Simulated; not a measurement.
**C5H10O2 (isopropyl acetate) at BHLYP/6-31G(d) (spherical functions)**

What is the vertical singlet–triplet gap of C5H10O2 (isopropyl acetate) at BHLYP/6-31G* (spherical functions)? 

The calculation is run with an electronic-structure code.

31 further runs of the same task are left out: 31 set aside as unsound or not needed. Runs told in other sessions of the task aren't counted.

## Step 1: The system as given

C5H10O2: 17 atoms, total charge 0, spin state singlet. SMILES: `CC(=O)OC(C)C`. The coordinates come from a PBE0-D4/def2-TZVP relaxation. This is one conformer, not always the lowest.

Bond lengths: C1–C2 1.499 Å, C2–O3 1.202 Å, C2–O4 1.339 Å, O4–C5 1.443 Å, C5–C6 1.513 Å, C5–C7 1.510 Å, C1–H8 1.092 Å, C1–H9 1.087 Å, C1–H10 1.092 Å, C5–H11 1.093 Å, C6–H12 1.093 Å, C6–H13 1.090 Å, C6–H14 1.092 Å, C7–H15 1.091 Å, C7–H16 1.092 Å, C7–H17 1.093 Å. Some angles: C1–C2–O3 125.1°, C1–C2–O4 110.8°, O3–C2–O4 124.1°, C2–O4–C5 117.1°, O4–C5–C6 109.6°, O4–C5–C7 106.2°, C6–C5–C7 113.2°, C2–C1–H8 109.9°, C2–C1–H9 109.6°, C2–C1–H10 109.8°.

## Step 2: The energy at BHLYP/6-31G(d) (spherical functions)

The input, in.yaml:

```yaml
crystal:
  periodic: [false, false, false]
  atoms:
    - {symbol: C, position_ang: [2.255960, 0.222650, 1.602800]}
    - {symbol: C, position_ang: [1.369560, -0.423190, 0.581390]}
    - {symbol: O, position_ang: [1.673230, -1.366400, -0.099650]}
    - {symbol: O, position_ang: [0.180310, 0.189950, 0.527140]}
    - {symbol: C, position_ang: [-0.779400, -0.321540, -0.421090]}
    - {symbol: C, position_ang: [-0.505790, 0.267930, -1.786920]}
    - {symbol: C, position_ang: [-2.141450, 0.038520, 0.121070]}
    - {symbol: H, position_ang: [1.780050, 0.185680, 2.584420]}
    - {symbol: H, position_ang: [3.213200, -0.291550, 1.631880]}
    - {symbol: H, position_ang: [2.403230, 1.274980, 1.352870]}
    - {symbol: H, position_ang: [-0.654420, -1.406420, -0.459700]}
    - {symbol: H, position_ang: [-0.578290, 1.357900, -1.753750]}
    - {symbol: H, position_ang: [0.488060, -0.013170, -2.136410]}
    - {symbol: H, position_ang: [-1.237980, -0.102730, -2.507740]}
    - {symbol: H, position_ang: [-2.292800, -0.392580, 1.112040]}
    - {symbol: H, position_ang: [-2.919720, -0.342810, -0.543030]}
    - {symbol: H, position_ang: [-2.253730, 1.122800, 0.194660]}
basis:
  gaussian:
    orbitals: 6-31G_st_-spherical.json
hamiltonian:
  xc: {name: BHLYP}
accuracy: high
output: {orbitals: {seedname: orbitals}}
```

The basis set 6-31G* is read from a file made from the Basis Set Exchange's data (not shown).

Command:

```console
$ dft run in.yaml --threads 1 --pin off --max-ram 3480MiB --events-out events.jsonl --progress --plain --runs-dir runs
```

The program printed:

```text
Warning: RAYON_NUM_THREADS=1 ignored (pool sized by the plan → 1); use --threads N
Functional definition: BHLYP
  name "BHLYP"
  parameter a = 0.5
  exchange = (1 - a)*b88_x + a*exact_x
  correlation = lyp_c
3002 factors; integrals over basis functions are off by at most 7.8e-9 eV
mean field evaluation 1: about -9429.7617 eV, gradient 5.7e1 eV
mean field evaluation 2: about -9430.3566 eV, gradient 5.8e1 eV
mean field evaluation 4: about -9436.3399 eV, gradient 2.6e0 eV
mean field evaluation 8: about -9437.3557 eV, gradient 4.4e-1 eV
mean field evaluation 16: about -9437.3563 eV, gradient 1.1e-4 eV
mean field -9437.35633053 eV, -346.8164482770 hartree, gradient 5.3e-8 eV, S^2 0.000000; 0 other end points of the search recorded, 0 dependent functions left out
reference -9437.35635822 eV, -346.8164492945 hartree; 28, 28 occupied and 90, 90 virtual orbitals, 3002 factors
Total energy: -9437.35635822 eV, -346.8164492945 hartree
```

Run time: 25 s. Hardware: 1 thread of Arm Neoverse V1, shared host; peak memory 0.54 GiB.

## Step 3: The triplet

The input, run.yaml:

```yaml
crystal:
  periodic: [false, false, false]
  atoms:
    - symbol: C
      position_ang: [2.255960, 0.222650, 1.602800]
    - symbol: C
      position_ang: [1.369560, -0.423190, 0.581390]
    - symbol: O
      position_ang: [1.673230, -1.366400, -0.099650]
    - symbol: O
      position_ang: [0.180310, 0.189950, 0.527140]
    - symbol: C
      position_ang: [-0.779400, -0.321540, -0.421090]
    - symbol: C
      position_ang: [-0.505790, 0.267930, -1.786920]
    - symbol: C
      position_ang: [-2.141450, 0.038520, 0.121070]
    - symbol: H
      position_ang: [1.780050, 0.185680, 2.584420]
    - symbol: H
      position_ang: [3.213200, -0.291550, 1.631880]
    - symbol: H
      position_ang: [2.403230, 1.274980, 1.352870]
    - symbol: H
      position_ang: [-0.654420, -1.406420, -0.459700]
    - symbol: H
      position_ang: [-0.578290, 1.357900, -1.753750]
    - symbol: H
      position_ang: [0.488060, -0.013170, -2.136410]
    - symbol: H
      position_ang: [-1.237980, -0.102730, -2.507740]
    - symbol: H
      position_ang: [-2.292800, -0.392580, 1.112040]
    - symbol: H
      position_ang: [-2.919720, -0.342810, -0.543030]
    - symbol: H
      position_ang: [-2.253730, 1.122800, 0.194660]
basis:
  gaussian: {orbitals: 6-31G_st_-spherical.json}
magnetization: {spin_polarized: true, initial_magnetization: 2}
hamiltonian: {xc: {name: BHLYP}}
accuracy: high
output: {orbitals: {seedname: orbitals}}
```

The basis set 6-31G* is read from a file made from the Basis Set Exchange's data (not shown).

Command:

```console
$ dft run run.yaml --threads 1 --pin off --max-ram 3480MiB --events-out events.jsonl --progress --plain --runs-dir runs
```

The program printed:

```text
Warning: RAYON_NUM_THREADS=1 ignored (pool sized by the plan → 1); use --threads N
[... 5 set-up lines as earlier in the session ...]
3002 factors; integrals over basis functions are off by at most 7.8e-9 eV
mean field evaluation 1: about -9425.2352 eV, gradient 3.4e1 eV
mean field evaluation 2: about -9427.5743 eV, gradient 3.3e1 eV
mean field evaluation 4: about -9431.8080 eV, gradient 5.2e0 eV
mean field evaluation 8: about -9432.0376 eV, gradient 5.3e-1 eV
mean field evaluation 16: about -9432.0869 eV, gradient 3.5e-2 eV
mean field evaluation 32: about -9432.0870 eV, gradient 3.4e-6 eV
mean field -9432.08695940 eV, -346.6228024597 hartree, gradient 8.4e-8 eV, S^2 2.008516; 2 other end points of the search recorded, 0 dependent functions left out
reference -9432.08698779 eV, -346.6228035031 hartree; 29, 27 occupied and 89, 91 virtual orbitals, 3002 factors
Total energy: -9432.08698779 eV, -346.6228035031 hartree
```

Run time: 50 s. Hardware: 1 thread of Arm Neoverse V1, shared host; peak memory 0.76 GiB.

## Step 4: Summary of results

At BHLYP/6-31G* (spherical functions):

| quantity | value |
| --- | --- |
| singlet: total energy | -346.81645 Eh |
| singlet: HOMO energy | -9.20 eV |
| singlet: LUMO energy | 2.10 eV |
| singlet: HOMO–LUMO gap | 11.30 eV |
| triplet: total energy | -346.62280 Eh |
| triplet: HOMO energy (highest over α and β) | -3.56 eV |
| triplet: LUMO energy (lowest over α and β) | -2.97 eV |
| triplet: ⟨S²⟩ | 2.009 |
| vertical energy of the triplet above the singlet | 5.269 eV |

In words: At this shape the triplet lies 5.27 eV (122 kcal/mol) above the singlet.
